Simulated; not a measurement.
# Ti16O32 slab, Ti16CO33 slab: relaxing the atoms and phonons

Method: DFT PBE+D3(BJ), scalar-relativistic, plane waves, PAW.

**1. The starting structure**

Symmetry: Pmma, No. 51, orthorhombic system. The conventional cell has a = 6.497 Å, b = 2.959 Å, c = 28.279 Å, α = 90.00°, β = 90.00°, γ = 90.00°. O (site symmetry mm2) has 2 Ti at 1.95 Å as nearest neighbours. Around Ti (site symmetry mm2) lie 5 O at 1.95 to 1.98 Å. Around Ti (site symmetry mm2) lie 6 O at 1.95 to 1.98 Å. Around O (site symmetry m) lie 3 Ti at 1.95 to 1.98 Å. O (site symmetry mm2) has 3 Ti at 1.95 to 1.98 Å as nearest neighbours.

Structure file:

```xyz
48
Lattice="5.9180 0.0000 0.0000 0.0000 6.4969 0.0000 0.0000 0.0000 28.2791" Properties=species:S:1:pos:R:3 pbc="T T T"
O     0.0000    3.2484    8.0000
Ti    0.0000    0.0000    9.2669
Ti    1.4795    3.2484    9.2669
O     1.4795    1.2669    9.2669
O     1.4795    5.2300    9.2669
O     0.0000    3.2484   10.5338
O     0.0000    6.4969   11.2484
Ti    1.4795    6.4969   12.5153
O     1.4795    4.5153   12.5153
O     1.4795    1.9816   12.5153
Ti    0.0000    3.2484   12.5153
O     0.0000    6.4969   13.7822
O     0.0000    3.2484   14.4969
Ti    0.0000    0.0000   15.7638
Ti    1.4795    3.2484   15.7638
O     1.4795    1.2669   15.7638
O     1.4795    5.2300   15.7638
O     0.0000    3.2484   17.0307
O     0.0000    6.4969   17.7453
Ti    1.4795    6.4969   19.0122
O     1.4795    4.5153   19.0122
O     1.4795    1.9816   19.0122
Ti    0.0000    3.2484   19.0122
O     0.0000    6.4969   20.2791
O     2.9590    3.2484    8.0000
Ti    2.9590    0.0000    9.2669
Ti    4.4385    3.2484    9.2669
O     4.4385    1.2669    9.2669
O     4.4385    5.2300    9.2669
O     2.9590    3.2484   10.5338
O     2.9590    6.4969   11.2484
Ti    4.4385    6.4969   12.5153
O     4.4385    4.5153   12.5153
O     4.4385    1.9816   12.5153
Ti    2.9590    3.2484   12.5153
O     2.9590    6.4969   13.7822
O     2.9590    3.2484   14.4969
Ti    2.9590    0.0000   15.7638
Ti    4.4385    3.2484   15.7638
O     4.4385    1.2669   15.7638
O     4.4385    5.2300   15.7638
O     2.9590    3.2484   17.0307
O     2.9590    6.4969   17.7453
Ti    4.4385    6.4969   19.0122
O     4.4385    4.5153   19.0122
O     4.4385    1.9816   19.0122
Ti    2.9590    3.2484   19.0122
O     2.9590    6.4969   20.2791
```

**2. Relaxing the atoms: Ti16O32 slab, no spin**

File input.yaml:

```yaml
crystal:
  lattice:
    - [5.918, 0.0, 0.0]
    - [0.0, 6.4968971055, 0.0]
    - [0.0, 0.0, 28.2791355295]
  atoms:
    - { symbol: O, position: [0.0, 0.5, 0.282894079] }
    - { symbol: Ti, position: [0.0, 0.0, 0.3276937135] }
    - { symbol: Ti, position: [0.25, 0.5, 0.3276937135] }
    - { symbol: O, position: [0.25, 0.195, 0.3276937135] }
    - { symbol: O, position: [0.25, 0.805, 0.3276937135] }
    - { symbol: O, position: [0.0, 0.5, 0.372493348] }
    - { symbol: O, position: [0.0, 1.0, 0.3977649367] }
    - { symbol: Ti, position: [0.25, 1.0, 0.4425645712] }
    - { symbol: O, position: [0.25, 0.695, 0.4425645712] }
    - { symbol: O, position: [0.25, 0.305, 0.4425645712] }
    - { symbol: Ti, position: [0.0, 0.5, 0.4425645712] }
    - { symbol: O, position: [0.0, 1.0, 0.4873642057] }
    - { symbol: O, position: [0.0, 0.5, 0.5126357943] }
    - { symbol: Ti, position: [0.0, 0.0, 0.5574354288] }
    - { symbol: Ti, position: [0.25, 0.5, 0.5574354288] }
    - { symbol: O, position: [0.25, 0.195, 0.5574354288] }
    - { symbol: O, position: [0.25, 0.805, 0.5574354288] }
    - { symbol: O, position: [0.0, 0.5, 0.6022350633] }
    - { symbol: O, position: [0.0, 1.0, 0.627506652] }
    - { symbol: Ti, position: [0.25, 1.0, 0.6723062865] }
    - { symbol: O, position: [0.25, 0.695, 0.6723062865] }
    - { symbol: O, position: [0.25, 0.305, 0.6723062865] }
    - { symbol: Ti, position: [0.0, 0.5, 0.6723062865] }
    - { symbol: O, position: [0.0, 1.0, 0.717105921] }
    - { symbol: O, position: [0.5, 0.5, 0.282894079] }
    - { symbol: Ti, position: [0.5, 0.0, 0.3276937135] }
    - { symbol: Ti, position: [0.75, 0.5, 0.3276937135] }
    - { symbol: O, position: [0.75, 0.195, 0.3276937135] }
    - { symbol: O, position: [0.75, 0.805, 0.3276937135] }
    - { symbol: O, position: [0.5, 0.5, 0.372493348] }
    - { symbol: O, position: [0.5, 1.0, 0.3977649367] }
    - { symbol: Ti, position: [0.75, 1.0, 0.4425645712] }
    - { symbol: O, position: [0.75, 0.695, 0.4425645712] }
    - { symbol: O, position: [0.75, 0.305, 0.4425645712] }
    - { symbol: Ti, position: [0.5, 0.5, 0.4425645712] }
    - { symbol: O, position: [0.5, 1.0, 0.4873642057] }
    - { symbol: O, position: [0.5, 0.5, 0.5126357943] }
    - { symbol: Ti, position: [0.5, 0.0, 0.5574354288] }
    - { symbol: Ti, position: [0.75, 0.5, 0.5574354288] }
    - { symbol: O, position: [0.75, 0.195, 0.5574354288] }
    - { symbol: O, position: [0.75, 0.805, 0.5574354288] }
    - { symbol: O, position: [0.5, 0.5, 0.6022350633] }
    - { symbol: O, position: [0.5, 1.0, 0.627506652] }
    - { symbol: Ti, position: [0.75, 1.0, 0.6723062865] }
    - { symbol: O, position: [0.75, 0.695, 0.6723062865] }
    - { symbol: O, position: [0.75, 0.305, 0.6723062865] }
    - { symbol: Ti, position: [0.5, 0.5, 0.6723062865] }
    - { symbol: O, position: [0.5, 1.0, 0.717105921] }
scf:
  occupations: { method: gaussian, width: 0.02 }
output:
  forces: true
  write_density: true
  write_potential: true
  elf: true
  volumetric_format: npy
hamiltonian:
  xc: pbe
  dispersion: d3bj
kpoints:
  mp_grid: { grid: [3, 3, 1] }
efield:
  axis: 3
  dipole_correction: true
relax:
  f_tol: 0.01
  max_steps: 80
  constraints:
    - { sites: [0, 1, 2, 3, 4, 5, 6, 7, 8, 9, 10, 24, 25, 26, 27, 28, 29, 30, 31, 32, 33, 34] }
```

Launch:

```bash
> dft run input.yaml --threads 8 --pin off --max-ram 16384MiB --backend cpu --events-out ev --progress --plain --runs-dir out
```

**Question.** How long does this run take on 8 threads of Arm Neoverse V1, shared host, and how much memory does it need?

About 3 min, with a peak of 5.1 GiB.
